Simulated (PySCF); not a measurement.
# C2HgN2O2 (Hg(NCO)2): the cost of one run

Computed with PySCF 2.14.0. Level: r2SCAN, Hg def2-SVP with ECP60, N def2-SVP, C def2-SVP, O def2-SVP; scalar-relativistic core potentials, no spin–orbit coupling.

4 further runs of the same task are left out: 2 for a known fault of the program, 2 that didn't finish. Runs told in other sessions of the task aren't counted.

### Step 1. The system as given

7 atoms, charge 0, spin multiplicity 1.

Bond lengths: Hg1–N2 1.950 Å, Hg1–N5 1.950 Å, N2–C3 1.200 Å, C3–O4 1.190 Å, N5–C6 1.200 Å, C6–O7 1.190 Å. Angles: N2–Hg1–N5 180.0°, Hg1–N2–C3 180.0°, N2–C3–O4 180.0°, Hg1–N5–C6 180.0°, N5–C6–O7 180.0°.

Coordinates:

```xyz
7
C2HgN2O2
Hg    0.0000    0.0000    0.0000
N     0.0000    0.0000    1.9504
C     0.0000    0.0000    3.1504
O     0.0000    0.0000    4.3404
N     0.0000    0.0000   -1.9504
C     0.0000    0.0000   -3.1504
O     0.0000    0.0000   -4.3404
```

Formal oxidation states: Hg +2.

### Step 2. SCF at the start, singlet

File run.py (the lines that set the calculation):

```python
mol = gto.M(atom='''
Hg     0.00000     0.00000     0.00000
N      0.00000     0.00000     1.95040
C      0.00000     0.00000     3.15040
O      0.00000     0.00000     4.34040
N      0.00000     0.00000    -1.95040
C      0.00000     0.00000    -3.15040
O      0.00000     0.00000    -4.34040''',
    basis={'Hg': 'def2-SVP', 'N': 'def2-SVP', 'C': 'def2-SVP', 'O': 'def2-SVP'},
    ecp={'Hg': 'def2-SVP'},
    charge=0, spin=0)
mf = dft.RKS(mol, xc='R2SCAN')
mf.grids.atom_grid = (50, 194)
mf = mf.density_fit()  # fitting sets: Hg def2-universal-JKFIT, N def2-universal-JKFIT, C def2-universal-JKFIT, O def2-universal-JKFIT
mf.conv_tol = 1e-08; mf.max_cycle = 55
mf.kernel(dm0)  # dm0: free metal ions and neutral atoms
```

The run is started by

```sh
$ OMP_NUM_THREADS=2 python run.py
```

Q: Estimate wall time and peak memory on 2 threads of Arm Neoverse V2, shared host.

About 4.4 s, with a peak of 0.55 GiB.
